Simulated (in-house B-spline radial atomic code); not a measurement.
**Ra⁶⁺: ionisation energy by several methods**

Aim: the ionisation energy of Ra⁶⁺ by several methods, each as the difference of two self-consistent energies (Ra⁶⁺ and the next ion, [Xe] 4f14 5d10 6s2 6p1).

The numbers are computed with in-house B-spline radial atomic code version 1 (non-relativistic, several functionals, spin-polarised, exact exchange averaged over the configuration; spherical all-electron atom at the radial basis limit), except any that are marked as measured or tabulated.

### 1 What is computed

| Quantity | Value |
| --- | --- |
| element | radium (Z = 88) |
| charge | +6 |
| electrons | 82 |
| configuration | [Xe] 4f14 5d10 6s2 6p2 |
| nucleus | point |

Outer shells as boxes (Hund's rule):

[Xe] 4f14 5d10 6s2 6p2
```
[Xe] core
4f [↑↓][↑↓][↑↓][↑↓][↑↓][↑↓][↑↓]
5d [↑↓][↑↓][↑↓][↑↓][↑↓]
6s [↑↓]
6p [↑ ][↑ ][  ]
```

Where spins are not typed, each open shell is filled with up spins first.

### 2 BHandHLYP

Settings of the run:

```ini
Z = 88
electrons = 82.0
configuration = [Xe] 4f14 5d10 6s2 6p2
hamiltonian = nr
method = bhandhlyp
spin_polarised = True
exact_exchange = averaged over the configuration
```

On the command line:

```console
python run_scf.py task.json out
```

task.json lists these runs, among others, and the program works through them in turn.

From the run's result record (rounded, not every field):

```text
{
  "status": "converged",
  "scf [iteration, energy, orbital gradient]": [
    [1, -23074.5686412, 1.19],
    [2, -23085.5254493, 0.506],
    [3, -23091.1394396, 0.116],
    [4, -23091.3447538, 0.033],
    [5, -23091.3600017, 0.0121],
    [6, -23091.362024, 0.00344],
    [7, -23091.362155, 0.000303],
    [8, -23091.3621561, 4.05e-05],
    [9, -23091.3621561, 2.38e-06],
    [10, -23091.3621561, 2.26e-07]
  ],
  "energy [hartree]": {"total": -23091.3621561, "kinetic": 23087.3300037, "nuclear": -54624.9262179, "coulomb": 8850.27121572, "exact_exchange": -199.66274872, "xc": -204.374408927},
  "orbitals [hartree, bohr; first row names the columns]": [
    ["name", "occ", "eps", "<r>", "<r^2>", "<1/r>", "r_max", "density_at_nucleus", "spin_orbit_zeta"],
    ["1s up", 1.0, -3379.403, 0.017189, 0.00039473, 87.443, 0.011413, 214220.0, "-"],
    ["1s down", 1.0, -3379.3986, 0.017189, 0.00039473, 87.444, 0.011413, 214220.0, "-"],
    ["2s up", 1.0, -584.94635, 0.072056, 0.0060823, 20.7, 0.061805, 23976.0, "-"],
    ["2s down", 1.0, -584.94424, 0.072056, 0.0060823, 20.7, 0.061805, 23976.0, "-"],
    ["2p up", 3.0, -564.68946, 0.060827, 0.0044759, 20.729, 0.047884, "-", 55.906],
    ["2p down", 3.0, -564.68565, 0.060827, 0.0044759, 20.729, 0.047885, "-", 55.905],
    ["3s up", 1.0, -147.63747, 0.18, 0.036903, 8.1205, 0.1675, 5504.4, "-"],
    ["3s down", 1.0, -147.63422, 0.18, 0.036902, 8.1205, 0.1675, 5504.3, "-"],
    ["3p up", 3.0, -137.82959, 0.17101, 0.033788, 8.0755, 0.15718, "-", 12.503],
    ["3p down", 3.0, -137.82489, 0.17101, 0.033789, 8.0753, 0.15718, "-", 12.502],
    ["3d up", 5.0, -119.62812, 0.14859, 0.02572, 8.0133, 0.12284, "-", 2.0593],
    ["3d down", 5.0, -119.62542, 0.14859, 0.02572, 8.0133, 0.12284, "-", 2.0593],
    ["4s up", 1.0, -38.293919, 0.38708, 0.16851, 3.6428, 0.3675, 1442.1, "-"],
    ["4s down", 1.0, -38.28734, 0.38708, 0.1685, 3.6427, 0.36751, 1441.9, "-"],
    ["4p up", 3.0, -33.823437, 0.38775, 0.17028, 3.561, 0.36494, "-", 3.1431],
    ["4p down", 3.0, -33.815344, 0.38777, 0.17029, 3.5607, 0.36497, "-", 3.1422],
    ["4d up", 5.0, -25.546294, 0.38662, 0.17172, 3.3994, 0.35371, "-", 0.46721],
    ["4d down", 5.0, -25.541135, 0.38659, 0.1717, 3.3996, 0.35372, "-", 0.46725],
    ["5s up", 1.0, -10.008838, 0.81906, 0.74796, 1.6372, 0.7712, 337.6, "-"],
    ["5s down", 1.0, -9.9917636, 0.81927, 0.74813, 1.6361, 0.77163, 336.88, "-"],
    ["5p up", 3.0, -8.30371, 0.86108, 0.83049, 1.5437, 0.8001, "-", 0.67853],
    ["5p down", 3.0, -8.2850186, 0.86089, 0.82963, 1.5431, 0.80069, "-", 0.67734],
    ["4f up", 7.0, -14.140656, 0.38003, 0.16943, 3.1327, 0.30466, "-", 0.090715],
    ["4f down", 7.0, -14.136606, 0.37998, 0.16939, 3.1329, 0.30465, "-", 0.090733],
    ["5d up", 5.0, -5.3471698, 0.97609, 1.079, 1.3379, 0.87544, "-", 0.08063],
    ["5d down", 5.0, -5.3314434, 0.97262, 1.0702, 1.3417, 0.87519, "-", 0.081076],
    ["6s up", 1.0, -3.2856943, 1.7513, 3.3925, 0.73241, 1.6497, 70.792, "-"],
    ["6s down", 1.0, -3.1499486, 1.752, 3.4011, 0.73416, 1.6442, 71.629, "-"],
    ["6p up", 2.0, -2.7590016, 1.9017, 4.0075, 0.67293, 1.7845, "-", 0.13528]
  ],
  "sum_r [bohr^k]": {"-1": 620.7378, "1": 39.55681, "2": 38.05232},
  "density_at_nucleus [bohr^-3]": 491107.0,
  "spin_density_at_nucleus [bohr^-3]": -0.178249,
  "mass_velocity [hartree]": -5141.403,
  "darwin [hartree]": 3615.008,
  "radius_at_0.001 [bohr]": 3.333,
  "radius_enclosing_fraction [bohr]": {"0.5": 0.3328, "0.9": 1.102, "0.99": 2.281},
  "slater [hartree]": {
    "F0(6s up,6s up)": 0.51281,
    "F0(6s up,6s down)": 0.51269,
    "F0(6s up,6p up)": 0.49078,
    "G1(6s up,6p up)": 0.34108,
    "F0(6s down,6s down)": 0.51258,
    "F0(6s down,6p up)": 0.49064,
    "F0(6p up,6p up)": 0.47224,
    "F2(6p up,6p up)": 0.26283
  },
  "ionisation_energy [hartree]": 2.86071001
}
```

Wall time 0.94 s (1 thread, shared host).

The run also solves the next ion with the same method; the record keeps the difference, ionisation_energy. radius_at_0.001 is where the density falls to 0.001 electrons per bohr³.

Radial density 4πr²n(r) and radial functions P(r) = rR(r):

```csv
r (bohr),4πr²n,6s down,6p up
0.00163,12.31,0.0422,0.0018
0.00252,25.16,0.0601,0.0041
0.00391,47.47,0.0816,0.0094
0.00605,78.29,0.1014,0.0204
0.00938,106.6,0.1074,0.0422
0.0145,113.1,0.0780,0.0794
0.0225,105.3,-0.0081,0.1296
0.0349,131.6,-0.1294,0.1605
0.0540,162.3,-0.1666,0.0984
0.0837,137.7,0.0221,-0.0968
0.130,155.6,0.2458,-0.2227
0.201,108.3,-0.0082,0.0463
0.311,112.1,-0.3481,0.3191
0.482,59.97,0.1789,-0.1389
0.746,32.25,0.4605,-0.4651
1.16,14.93,-0.4856,0.3121
1.79,4.295,-0.9048,0.8877
2.77,0.6446,-0.3480,0.4450
4.30,0.006473,-0.0285,0.0498
6.66,1.071e-06,-0.0002,0.0007
```

On the record's full grid the radial density has clear maxima near r = 0.012, 0.054, 0.13, 0.31 bohr.

X-ray form factor of the spherical density:

```csv
sinθ/λ (1/Å),f (electrons)
0,82.000
0.1,79.353
0.2,72.939
0.3,65.491
0.4,58.559
0.6,47.225
0.8,38.941
1,32.767
1.4,23.487
1.8,17.538
2.5,12.841
4,7.116
6,4.173
```

### 3 LC-ωPBE

Changes to the settings of step 2:

```diff
@@ -4,3 +4,3 @@
 hamiltonian = nr
-method = bhandhlyp
+method = lc_wpbe
 spin_polarised = True
```

Main fields:

```text
{
  "status": "converged",
  "scf [iteration, energy, orbital gradient]": [
    [1, -23073.1773461, 1.17],
    [2, -23083.4465574, 0.547],
    [3, -23089.7230318, 0.112],
    [4, -23089.8995963, 0.0357],
    [5, -23089.9148827, 0.0117],
    [6, -23089.9164576, 0.00266],
    [7, -23089.9165576, 0.00043],
    [8, -23089.9165587, 8.37e-05],
    [9, -23089.9165587, 6.55e-06],
    [10, -23089.9165587, 5.69e-07]
  ],
  "energy [hartree]": {"total": -23089.9165587, "kinetic": 23084.994505, "nuclear": -54622.2196591, "coulomb": 8849.80632198, "exact_exchange": -17.9715116622, "xc": -384.526214997},
  "orbitals [hartree, bohr; first row names the columns]": [
    ["name", "occ", "eps", "<r>"],
    ["1s up", 1.0, -3367.4325, 0.017189],
    ["1s down", 1.0, -3367.4298, 0.017189],
    ["2s up", 1.0, -579.9457, 0.072073],
    ["2s down", 1.0, -579.94461, 0.072072],
    ["2p up", 3.0, -560.16502, 0.060814],
    ["2p down", 3.0, -560.16284, 0.060814],
    ["3s up", 1.0, -145.26154, 0.18013],
    ["3s down", 1.0, -145.26, 0.18013],
    ["3p up", 3.0, -135.70072, 0.17105],
    ["3p down", 3.0, -135.69872, 0.17105],
    ["3d up", 5.0, -117.8645, 0.14853],
    ["3d down", 5.0, -117.86259, 0.14853],
    ["4s up", 1.0, -37.14295, 0.38789],
    ["4s down", 1.0, -37.140057, 0.38788],
    ["4p up", 3.0, -32.813305, 0.38843],
    ["4p down", 3.0, -32.810163, 0.38841],
    ["4d up", 5.0, -24.774686, 0.38722],
    ["4d down", 5.0, -24.771329, 0.38719],
    ["5s up", 1.0, -9.6805377, 0.81942],
    ["5s down", 1.0, -9.6714196, 0.8191],
    ["5p up", 3.0, -8.0790367, 0.86111],
    ["5p down", 3.0, -8.069295, 0.8605],
    ["4f up", 7.0, -13.722995, 0.38037],
    ["4f down", 7.0, -13.719483, 0.38032],
    ["5d up", 5.0, -5.3088849, 0.97613],
    ["5d down", 5.0, -5.2942791, 0.97227],
    ["6s up", 1.0, -3.3399549, 1.7477],
    ["6s down", 1.0, -3.2198518, 1.7358],
    ["6p up", 2.0, -2.825283, 1.8905]
  ],
  "sum_r [bohr^k]": {"-1": 620.707, "1": 39.52832, "2": 37.91676},
  "ionisation_energy [hartree]": 2.86925029
}
```

Wall time 4.2 s (1 thread, shared host).

### 4 CAM-B3LYP

Changes to the settings of step 3:

```diff
@@ -4,3 +4,3 @@
 hamiltonian = nr
-method = lc_wpbe
+method = camb3lyp
 spin_polarised = True
```

Main fields:

```text
{
  "status": "converged",
  "scf [iteration, energy, orbital gradient]": [
    [1, -23075.1505425, 1.16],
    [2, -23085.3166511, 0.538],
    [3, -23091.7103877, 0.113],
    [4, -23091.9003614, 0.0321],
    [5, -23091.9149904, 0.0122],
    [6, -23091.9167948, 0.0028],
    [7, -23091.9169019, 0.000185],
    [8, -23091.9169023, 3.33e-05],
    [9, -23091.9169023, 2.78e-06],
    [10, -23091.9169023, 1.83e-07]
  ],
  "energy [hartree]": {"total": -23091.9169023, "kinetic": 23087.5234449, "nuclear": -54625.1141352, "coulomb": 8850.24485426, "exact_exchange": -82.7162392449, "xc": -321.854826962},
  "orbitals [hartree, bohr; first row names the columns]": [
    ["name", "occ", "eps", "<r>"],
    ["1s up", 1.0, -3372.1012, 0.017189],
    ["1s down", 1.0, -3372.0977, 0.017189],
    ["2s up", 1.0, -581.83528, 0.072066],
    ["2s down", 1.0, -581.83372, 0.072066],
    ["2p up", 3.0, -561.91329, 0.060815],
    ["2p down", 3.0, -561.91045, 0.060815],
    ["3s up", 1.0, -146.12016, 0.18009],
    ["3s down", 1.0, -146.11791, 0.18009],
    ["3p up", 3.0, -136.47558, 0.17103],
    ["3p down", 3.0, -136.47252, 0.17103],
    ["3d up", 5.0, -118.50141, 0.14854],
    ["3d down", 5.0, -118.49917, 0.14854],
    ["4s up", 1.0, -37.516768, 0.38769],
    ["4s down", 1.0, -37.512323, 0.38768],
    ["4p up", 3.0, -33.138837, 0.38825],
    ["4p down", 3.0, -33.133663, 0.38825],
    ["4d up", 5.0, -25.01424, 0.38705],
    ["4d down", 5.0, -25.010095, 0.38703],
    ["5s up", 1.0, -9.747158, 0.81897],
    ["5s down", 1.0, -9.7352108, 0.81884],
    ["5p up", 3.0, -8.1071315, 0.86067],
    ["5p down", 3.0, -8.0940818, 0.86018],
    ["4f up", 7.0, -13.832415, 0.38027],
    ["4f down", 7.0, -13.828647, 0.38022],
    ["5d up", 5.0, -5.2748924, 0.97635],
    ["5d down", 5.0, -5.2600191, 0.97299],
    ["6s up", 1.0, -3.2773962, 1.747],
    ["6s down", 1.0, -3.1731494, 1.7443],
    ["6p up", 2.0, -2.7661106, 1.8965]
  ],
  "sum_r [bohr^k]": {"-1": 620.7399, "1": 39.54528, "2": 37.99722},
  "ionisation_energy [hartree]": 2.86808173
}
```

Wall time 4.1 s (1 thread, shared host).

### 5 TPSSh

Changes to the settings of step 4:

```diff
@@ -4,3 +4,3 @@
 hamiltonian = nr
-method = camb3lyp
+method = tpssh
 spin_polarised = True
```

Main fields:

```text
{
  "status": "converged",
  "scf [iteration, energy, orbital gradient]": [
    [1, -23090.2074917, 0.136],
    [2, -23090.212812, 0.00252],
    [3, -23090.2128473, 0.000846],
    [4, -23090.2128483, 0.000377],
    [5, -23090.2128485, 3.48e-05],
    [6, -23090.2128485, 3.71e-06],
    [7, -23090.2128485, 2.74e-06],
    [8, -23090.2128485, 1.67e-07]
  ],
  "energy [hartree]": {"total": -23090.2128485, "kinetic": 23085.4785376, "nuclear": -54622.1150314, "coulomb": 8849.35954444, "exact_exchange": -39.9264237508, "xc": -363.009475389},
  "orbitals [hartree, bohr; first row names the columns]": [
    ["name", "occ", "eps", "<r>"],
    ["1s up", 1.0, -3371.291, 0.017186],
    ["1s down", 1.0, -3371.2879, 0.017186],
    ["2s up", 1.0, -580.99205, 0.072057],
    ["2s down", 1.0, -580.99098, 0.072057],
    ["2p up", 3.0, -560.99488, 0.060816],
    ["2p down", 3.0, -560.99251, 0.060816],
    ["3s up", 1.0, -145.6575, 0.18005],
    ["3s down", 1.0, -145.65577, 0.18005],
    ["3p up", 3.0, -136.00422, 0.17102],
    ["3p down", 3.0, -136.00173, 0.17102],
    ["3d up", 5.0, -118.05817, 0.14856],
    ["3d down", 5.0, -118.05607, 0.14856],
    ["4s up", 1.0, -37.278313, 0.38753],
    ["4s down", 1.0, -37.275288, 0.38752],
    ["4p up", 3.0, -32.895045, 0.38819],
    ["4p down", 3.0, -32.891342, 0.38818],
    ["4d up", 5.0, -24.778474, 0.38711],
    ["4d down", 5.0, -24.77494, 0.38708],
    ["5s up", 1.0, -9.5988478, 0.81966],
    ["5s down", 1.0, -9.5884382, 0.81964],
    ["5p up", 3.0, -7.9686979, 0.86077],
    ["5p down", 3.0, -7.9575654, 0.86026],
    ["4f up", 7.0, -13.635243, 0.38036],
    ["4f down", 7.0, -13.631492, 0.3803],
    ["5d up", 5.0, -5.1652854, 0.97619],
    ["5d down", 5.0, -5.1505437, 0.97245],
    ["6s up", 1.0, -3.176337, 1.7465],
    ["6s down", 1.0, -3.0729553, 1.7427],
    ["6p up", 2.0, -2.6796118, 1.8957]
  ],
  "sum_r [bohr^k]": {"-1": 620.7059, "1": 39.54109, "2": 37.96372},
  "ionisation_energy [hartree]": 2.86282471
}
```

It took 1.1 s on 1 thread, shared host.

Meta-GGA runs start from a PBE run whose iterations are not counted.

### 6 B3LYP

Changes to the settings of step 5:

```diff
@@ -4,3 +4,3 @@
 hamiltonian = nr
-method = tpssh
+method = b3lyp
 spin_polarised = True
```

Main fields:

```text
{
  "status": "converged",
  "scf [iteration, energy, orbital gradient]": [
    [1, -23074.6006617, 1.15],
    [2, -23084.2973825, 0.546],
    [3, -23091.1529259, 0.111],
    [4, -23091.3485579, 0.0311],
    [5, -23091.3625651, 0.012],
    [6, -23091.3645797, 0.00251],
    [7, -23091.3646747, 0.000253],
    [8, -23091.3646751, 1.57e-05],
    [9, -23091.3646751, 1.68e-06],
    [10, -23091.3646751, 1.01e-07]
  ],
  "energy [hartree]": {"total": -23091.3646751, "kinetic": 23086.509984, "nuclear": -54624.120511, "coulomb": 8850.32659123, "exact_exchange": -79.8549775747, "xc": -324.225761797},
  "orbitals [hartree, bohr; first row names the columns]": [
    ["name", "occ", "eps", "<r>"],
    ["1s up", 1.0, -3372.0707, 0.01719],
    ["1s down", 1.0, -3372.0673, 0.01719],
    ["2s up", 1.0, -581.82835, 0.072068],
    ["2s down", 1.0, -581.82674, 0.072068],
    ["2p up", 3.0, -561.90596, 0.060816],
    ["2p down", 3.0, -561.90308, 0.060817],
    ["3s up", 1.0, -146.08175, 0.1801],
    ["3s down", 1.0, -146.07945, 0.1801],
    ["3p up", 3.0, -136.43488, 0.17104],
    ["3p down", 3.0, -136.43176, 0.17104],
    ["3d up", 5.0, -118.45495, 0.14855],
    ["3d down", 5.0, -118.45269, 0.14855],
    ["4s up", 1.0, -37.458142, 0.38769],
    ["4s down", 1.0, -37.453643, 0.38768],
    ["4p up", 3.0, -33.078447, 0.38824],
    ["4p down", 3.0, -33.073191, 0.38824],
    ["4d up", 5.0, -24.95013, 0.38704],
    ["4d down", 5.0, -24.945959, 0.38702],
    ["5s up", 1.0, -9.6738158, 0.81894],
    ["5s down", 1.0, -9.6619217, 0.81887],
    ["5p up", 3.0, -8.0320905, 0.86043],
    ["5p down", 3.0, -8.0191335, 0.85996],
    ["4f up", 7.0, -13.762781, 0.38026],
    ["4f down", 7.0, -13.759007, 0.38021],
    ["5d up", 5.0, -5.2022475, 0.97629],
    ["5d down", 5.0, -5.1878705, 0.97309],
    ["6s up", 1.0, -3.2029473, 1.745],
    ["6s down", 1.0, -3.1096757, 1.7436],
    ["6p up", 2.0, -2.7002879, 1.8968]
  ],
  "sum_r [bohr^k]": {"-1": 620.7286, "1": 39.5419, "2": 37.98185},
  "ionisation_energy [hartree]": 2.86712935
}
```

It took 0.91 s on 1 thread, shared host.

### 7 ωB97X

Changes to the settings of step 6:

```diff
@@ -4,3 +4,3 @@
 hamiltonian = nr
-method = b3lyp
+method = wb97x
 spin_polarised = True
```

Main fields:

```text
{
  "status": "converged",
  "scf [iteration, energy, orbital gradient]": [
    [1, -23074.8724649, 1.18],
    [2, -23085.411014, 0.538],
    [3, -23091.4989719, 0.111],
    [4, -23091.6851466, 0.0357],
    [5, -23091.7011319, 0.0114],
    [6, -23091.7028031, 0.00304],
    [7, -23091.702925, 0.000429],
    [8, -23091.7029263, 7.01e-05],
    [9, -23091.7029263, 5.67e-06],
    [10, -23091.7029263, 4.95e-07]
  ],
  "energy [hartree]": {"total": -23091.7029263, "kinetic": 23087.063553, "nuclear": -54625.4934969, "coulomb": 8851.06611634, "exact_exchange": -74.402657098, "xc": -329.936441608},
  "orbitals [hartree, bohr; first row names the columns]": [
    ["name", "occ", "eps", "<r>"],
    ["1s up", 1.0, -3371.2435, 0.017189],
    ["1s down", 1.0, -3371.2403, 0.017189],
    ["2s up", 1.0, -581.54521, 0.072067],
    ["2s down", 1.0, -581.54361, 0.072067],
    ["2p up", 3.0, -561.61223, 0.060818],
    ["2p down", 3.0, -561.60935, 0.060818],
    ["3s up", 1.0, -146.01391, 0.1801],
    ["3s down", 1.0, -146.01175, 0.1801],
    ["3p up", 3.0, -136.37457, 0.17105],
    ["3p down", 3.0, -136.37165, 0.17105],
    ["3d up", 5.0, -118.42827, 0.14855],
    ["3d down", 5.0, -118.42602, 0.14855],
    ["4s up", 1.0, -37.484281, 0.38766],
    ["4s down", 1.0, -37.480366, 0.38765],
    ["4p up", 3.0, -33.112489, 0.38822],
    ["4p down", 3.0, -33.107891, 0.38821],
    ["4d up", 5.0, -25.004727, 0.38699],
    ["4d down", 5.0, -25.000852, 0.38695],
    ["5s up", 1.0, -9.7721692, 0.81917],
    ["5s down", 1.0, -9.760412, 0.81922],
    ["5p up", 3.0, -8.1390044, 0.86061],
    ["5p down", 3.0, -8.1268697, 0.86038],
    ["4f up", 7.0, -13.847735, 0.38014],
    ["4f down", 7.0, -13.844027, 0.38009],
    ["5d up", 5.0, -5.3165189, 0.97515],
    ["5d down", 5.0, -5.3034723, 0.97239],
    ["6s up", 1.0, -3.3095964, 1.746],
    ["6s down", 1.0, -3.2177027, 1.7495],
    ["6p up", 2.0, -2.7962518, 1.8892]
  ],
  "sum_r [bohr^k]": {"-1": 620.7442, "1": 39.5242, "2": 37.91012},
  "ionisation_energy [hartree]": 2.85413724
}
```

Run time: 3.9 s. Hardware: 1 thread, shared host.

### 8 Results

| method | rung | total energy (hartree) | ΔSCF (eV) | −ε highest (eV) | ΔSCF less tabulated (eV) |
| --- | --- | --- | --- | --- | --- |
| BHandHLYP | global hybrid | -23091.3622 | 77.844 | 75.076 (6p up) | -4.156 |
| TPSSh | global hybrid | -23090.2128 | 77.901 | 72.916 (6p up) | -4.099 |
| B3LYP | global hybrid | -23091.3647 | 78.019 | 73.479 (6p up) | -3.981 |
| LC-ωPBE | range-separated hybrid | -23089.9166 | 78.076 | 76.880 (6p up) | -3.924 |
| CAM-B3LYP | range-separated hybrid | -23091.9169 | 78.044 | 75.270 (6p up) | -3.956 |
| ωB97X | range-separated hybrid | -23091.7029 | 77.665 | 76.090 (6p up) | -4.335 |

The tabulated ionisation energy is 82 ± 2 eV (tabulated theoretical; NIST Atomic Spectra Database). LC-ωPBE comes nearest (-3.924 eV) and ωB97X is farthest (-4.335 eV, 5.3 %). All methods miss on the same side by much the same amount, which points to something that they share. These runs lack relativity altogether, which can outweigh the gaps between the methods, so the nearest may be so by luck. These runs leave out relativity, which matters at this nuclear charge. Open shells are averaged (over orientations, and over spins where the run is restricted), while tables refer to the lowest levels.

What each method cost (CPU seconds, one thread, shared host; runs marked * also made radial tables):

| method | CPU time | miss (eV) |
| --- | --- | --- |
| B3LYP | 0.91 s | -3.981 |
| BHandHLYP* | 0.94 s | -4.156 |
| TPSSh | 1.1 s | -4.099 |
| ωB97X | 3.9 s | -4.335 |
| CAM-B3LYP | 4.1 s | -3.956 |
| LC-ωPBE | 4.2 s | -3.924 |
